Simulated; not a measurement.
# ZrGa: what a guessed cell relaxes into

Where does this trial cell of ZrGa go when cell and atoms are let free?

Computed with an electronic-structure code (DFT PBE, scalar-relativistic, plane waves, PAW, unless a step's input says otherwise).

**1. The starting structure**

The structure is cubic, space group F-43m (No. 216). Conventional cell: a = 5.506 Å, b = 5.506 Å, c = 5.506 Å, α = 90.00°, β = 90.00°, γ = 90.00°. Zr (site symmetry -43m) is surrounded by 4 Ga at 2.38 Å. Around Ga (site symmetry -43m) lie 4 Zr at 2.38 Å.

Coordinates:

```
Zr Ga
1.0
     0.00000    2.75315    2.75315
     2.75315    0.00000    2.75315
     2.75315    2.75315    0.00000
Zr Ga
1 1
Direct
  0.00000 0.00000 0.00000
  0.25000 0.25000 0.25000
```

A structure generator made this guess: species swapped into a database cell of GaSb (F-43m, No. 216), with Zr on the Ga sites and Ga on the Sb sites. The dimensions are guesses.

**2. Probe: one point on a coarse mesh**

Input file input.yaml:

```yaml
crystal:
  lattice:
    - [0.0, 2.75314585, 2.75314585]
    - [2.75314585, 0.0, 2.75314585]
    - [2.75314585, 2.75314585, 0.0]
  atoms:
    - { symbol: Zr, position: [0.0, 0.0, 0.0] }
    - { symbol: Ga, position: [0.25, 0.25, 0.25] }
basis:
  ecutwfc: 420
kpoints:
  mp_grid: { grid: [6, 6, 6] }
hamiltonian:
  xc: pbe
scf:
  occupations: { method: gaussian, width: 0.1 }
  lower_state_search: "off"
output:
  forces: true
  stress: true
  eigenvalues: true
```

Launch:

```console
$ dft run input.yaml --threads 1 --pin off --max-ram 2048MiB --backend cpu --events-out ev --progress --plain --runs-dir out
```

Output, cut to the lines that bear on the results:

```text
Warning: RAYON_NUM_THREADS=1 ignored (pool sized by the plan → 1); use --threads N
[...]
Pseudopotentials: kind: paw
Pseudopotential: Zr, paw, valence charge 12, recommended cutoff 420 eV (normal), Zr.paw
Pseudopotential: Ga, paw, valence charge 13, recommended cutoff 420 eV (normal), Ga.paw
Functional definition: PBE
[...]
Crystal: 2 atoms, lattice volume = 41.737 Å³
Basis set: ecut = 420 eV, 869 PW (Γ), exchange–correlation on 54×54×54 points (8 copies of the dense FFT grid, shifted against one another)
Bands: 17, of which v1, the nominal top of the filled ones, is band 13 counted from 1 (12 counted from 0)
Symmetry: 24 space group operations
Space group: F-43m (ITA 216), of the structure as read, at distance tolerance 3.5e-5 Å
[...]
SCF converged after 6 iterations
Free energy (F): -7964.145102 eV
[...]
E sigma→0 (E₀):  -7964.142448 eV
Entropy (-TS):   -0.005307 eV (-2.654 meV/atom)
Fermi energy:    11.370610 eV
[...]
--- Forces (eV/Å), atoms counted from 1 ---
  atom   1  Zr     0.00000000    -0.00000000     0.00000000
  atom   2  Ga     0.00000000    -0.00000000    -0.00000000
[...]
--- Stress (GPa, compression-positive) ---
       30.270805      -0.000000      -0.000000
       -0.000000      30.270805       0.000000
       -0.000000       0.000000      30.270805
  P = ⅓ Tr σ = 30.2708 GPa (302.708 kbar)
--- Band table (eV; the first three rows and the last of 16) ---
  k-point 0: bands = ["-37.0281", "-15.1804", "-15.1804", "-15.1804", "-3.2630", "-3.2630", "-3.2047", "-3.2047", "-3.2047", "3.3364", "10.2042", "10.2042", "10.2042", "13.3625", "13.3625", "17.5489", "20.4604"]
[...]
```

Run time: 2.4 s. Hardware: 1 thread of Arm Neoverse N1, shared host; peak memory 0.29 GiB.

The probe gives pressure 30.3 GPa, largest force 0.00 eV/Å, gap on this mesh none (metal). A cheap, loose relaxation comes first.

(Continued in part 2 of 3.)
